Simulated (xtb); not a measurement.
# A workflow on triplet CH2BFOTe

Wanted: a structure relaxation (triplet CH2BFOTe, GFN1-xTB), then vibrational wavenumbers (triplet CH2BFOTe, GFN1-xTB) of CH2BFOTe. 

The results are computed with xtb 6.7.1.

6 further runs of the same task are left out: 1 that didn't finish, 5 set aside as unsound or not needed.

## Step 1: The structure to begin with

CH2BFOTe: 7 atoms, total charge 0, spin state triplet. SMILES of the parent species: `O=CB(F)[TeH]`. The shape comes from a force field and isn't a relaxed structure. This is one conformer, not always the lowest. That shape belongs to the parent species and isn't relaxed for this state. The run starts from this shape.

Bond lengths: O1–C2 1.262 Å, C2–B3 1.578 Å, B3–F4 1.423 Å, B3–Te5 2.208 Å, C2–H6 1.101 Å, Te5–H7 1.715 Å. Angles: O1–C2–B3 120.0°, C2–B3–F4 119.6°, C2–B3–Te5 120.1°, F4–B3–Te5 120.0°, O1–C2–H6 120.5°, B3–C2–H6 119.4°, B3–Te5–H7 89.0°.

## Step 2: A structure relaxation at GFN1-xTB (run 1)

struc.tmol reads:

```
$coord
      0.690127980713     -2.622750888368      3.419648395123  o
      0.624932429414     -0.616617634465      2.131422095965  c
      0.255301999437     -0.751922024989     -0.824298535562  b
      0.117351992339     -3.148283723627     -2.035990926672  f
      0.374165772676      2.735000620171     -3.111434064196  te
      0.880423401463      1.235691912893      3.045293649834  h
     -2.826463364603      3.040569334523     -2.711001098388  h
$end
```

The run is started by

```
$ xtb struc.tmol -o tight --gfn 1 --norestart -u 2 | tee run.log
```

The log of the run:

```text
* xtb version 6.7.1
[...]
          :  # basis functions                  30          :
[...]
          :  # electrons                        28          :
[...]
          :  Hamiltonian                  GFN1-xTB          :
[...]
          :  net charge                          0          :
          :  unpaired electrons                  2          :
[...]
   *** convergence criteria satisfied after 16 iterations ***
[...]
   *** GEOMETRY OPTIMIZATION CONVERGED AFTER 22 ITERATIONS ***
[...]
   *** convergence criteria satisfied after 3 iterations ***
[...]
         ::                     SUMMARY                     ::
         :::::::::::::::::::::::::::::::::::::::::::::::::::::
         :: total energy             -18.153236190042 Eh    ::
         :: gradient norm              0.000703730280 Eh/a0 ::
         :: HOMO-LUMO gap              3.018133184230 eV    ::
         ::.................................................::
         :: SCC energy               -18.247958107347 Eh    ::
         :: -> electrostatic           0.065175182265 Eh    ::
         :: repulsion energy           0.096984305226 Eh    ::
         :: dispersion energy         -0.002262387921 Eh    ::
         :: halogen bond corr.         0.000000000000 Eh    ::
         :: add. restraining           0.000000000000 Eh    ::
         :: total charge              -0.000000000000 e     ::
         :::::::::::::::::::::::::::::::::::::::::::::::::::::
[...]
        15        1.0000           -0.3427064              -9.3255 (HOMO)
        16                         -0.2317921              -6.3074 (LUMO)
[...]
     #   Z sym  total        # sym  WBO       # sym  WBO       # sym  WBO
 ---------------------------------------------------------------------------
     1   8      2.054 --     2      1.624     5      0.232     3      0.137
     2   6      3.831 --     1      1.624     3      1.159     6      0.915
     3   5      3.272 --     2      1.159     4      1.028     5      0.916
                             1      0.137
     4   9      1.148 --     3      1.028
     5  52      2.293 --     7      0.960     3      0.916     1      0.232
     6   1      1.014 --     2      0.915
     7   1      0.999 --     5      0.960
 ---------------------------------------------------------------------------
[...]
          | TOTAL ENERGY              -18.153236190042 Eh   |
          | GRADIENT NORM               0.000703730280 Eh/α |
          | HOMO-LUMO GAP               3.018133184230 eV   |
           -------------------------------------------------
[...]
```

Standard error:

```text
normal termination of xtb
```

It took 0.12 s on 1 thread of Arm Neoverse V1, shared host.

Steps, from the record of the run:

| step | energy from the first frame kept (eV) |
| --- | --- |
| 0 | 0.0000 |
| 1 | -0.1521 |
| 2 | -0.1876 |
| 3 | -0.2084 |
| 4 | -0.2233 |
| 5 | -0.2241 |
| 6 | -0.2245 |
| 7 | -0.2247 |
| 8 | -0.2250 |
| 9 | -0.2252 |
| 10 | -0.2253 |
| 11 | -0.2255 |
| 12 | -0.2257 |
| 13 | -0.2258 |
| 14 | -0.2259 |
| 15 | -0.2261 |
| 16 | -0.2262 |
| 17 | -0.2264 |
| 18 | -0.2265 |
| 19 | -0.2267 |
| 20 | -0.2268 |
| 21 | -0.2269 |

After the run. Bond lengths: O1–C2 1.243 Å, C2–B3 1.515 Å, B3–F4 1.350 Å, B3–Te5 2.192 Å, C2–H6 1.098 Å, Te5–H7 1.648 Å. Angles: O1–C2–B3 122.5°, C2–B3–F4 120.1°, C2–B3–Te5 122.3°, F4–B3–Te5 117.6°, O1–C2–H6 121.2°, B3–C2–H6 116.3°, B3–Te5–H7 94.3°.

## Step 3: Multiplicity 3: the harmonic vibrations at GFN1-xTB (run 2)

xcontrol reads:

```
$thermo
   temp=600.0,800.0
   scale=0.97
$hess
   step=0.001
$end
```

mol.coord reads:

```
$coord
      0.711425194138     -2.691310152170      3.411617059093  o
      0.713050358605     -0.712105495543      2.147806021466  c
      0.266715945230     -0.689901213578     -0.679658897983  b
     -0.043936132398     -2.884704723764     -1.940937702603  f
      0.264580554709      2.810192822670     -2.894474607828  te
      1.040596587786      1.132664044578      3.041344122234  h
     -2.836592296631      2.906852313944     -3.172056478274  h
$end
```

The run is started by

```
$ xtb mol.coord --hess --norestart --input xcontrol --gfn 1 -u 2 -P 1 | tee mol.out
```

The log of the run (excerpt; [...] marks lines left out):

```text
* xtb version 6.7.1
[...]
          :  # basis functions                  30          :
[...]
          :  # electrons                        28          :
[...]
          :  Hamiltonian                  GFN1-xTB          :
[...]
          :  net charge                          0          :
          :  unpaired electrons                  2          :
[...]
   *** convergence criteria satisfied after 15 iterations ***
[...]
         ::                     SUMMARY                     ::
         :::::::::::::::::::::::::::::::::::::::::::::::::::::
         :: total energy             -18.153236189246 Eh    ::
         :: gradient norm              0.000704235859 Eh/a0 ::
         :: HOMO-LUMO gap              3.018119924637 eV    ::
         ::.................................................::
         :: SCC energy               -18.247957301178 Eh    ::
         :: -> electrostatic           0.065174992833 Eh    ::
         :: repulsion energy           0.096983499066 Eh    ::
         :: dispersion energy         -0.002262387133 Eh    ::
         :: halogen bond corr.         0.000000000000 Eh    ::
         :: add. restraining           0.000000000000 Eh    ::
         :: total charge              -0.000000000000 e     ::
         :::::::::::::::::::::::::::::::::::::::::::::::::::::
[...]
        15        1.0000           -0.3427062              -9.3255 (HOMO)
        16                         -0.2317923              -6.3074 (LUMO)
[...]
 projected vibrational frequencies (cm⁻¹)
eigval :       -0.00    -0.00    -0.00     0.00     0.00     0.00
eigval :       26.96   140.54   158.74   234.50   290.81   300.80
eigval :      575.85   621.46   712.26   964.39  1217.89  1268.56
eigval :     1570.26  2137.37  2900.08
 reduced masses (amu)
    1:     37.12    2:     27.65    3:     11.70    4:      8.35    5:     12.39    6:     29.22
    7:      1.07    8:      3.96    9:      8.82   10:     17.51   11:      4.42   12:     14.88
   13:      1.13   14:      7.56   15:      1.43   16:      6.50   17:     10.62   18:      1.18
[...]
          | TOTAL ENERGY              -18.153236189246 Eh   |
          | TOTAL ENTHALPY            -18.093940231399 Eh   |
          | TOTAL FREE ENERGY         -18.236477126978 Eh   |
          | GRADIENT NORM               0.000704252223 Eh/α |
[...]
```

Standard error:

```text
normal termination of xtb
```

It took 0.19 s on 1 thread of Arm Neoverse V1, shared host.

## Step 4: Outcome

| quantity | value |
| --- | --- |
| run 1, GFN1-xTB: total energy at the end | -18.15324 Eh |
| run 1, GFN1-xTB: dipole moment | 6.45 D |
| run 1, GFN1-xTB: HOMO energy (partly filled) | -9.33 eV |
| run 1, GFN1-xTB: LUMO energy | -6.31 eV |
| run 1, GFN1-xTB: dispersion energy | -5.94 kJ/mol |
| multiplicity 3: total energy | -18.15324 Eh |
| multiplicity 3: dipole moment | 6.45 D |
| multiplicity 3: HOMO energy (partly filled) | -9.33 eV |
| multiplicity 3: LUMO energy | -6.31 eV |
| multiplicity 3: dispersion energy | -5.94 kJ/mol |
| multiplicity 3: lowest harmonic wavenumber | 27 cm⁻¹ |
| multiplicity 3: highest harmonic wavenumber | 2900 cm⁻¹ |
| multiplicity 3: zero-point energy | 76.1 kJ/mol |

The optimisation (run 1, GFN1-xTB) took 22 steps and changed the energy by -0.227 eV. All 15 modes (multiplicity 3) are real, though the softest (27 cm⁻¹) is within numerical noise. Mulliken charges (multiplicity 3) run from -0.45 on O1 to +0.32 on B3.
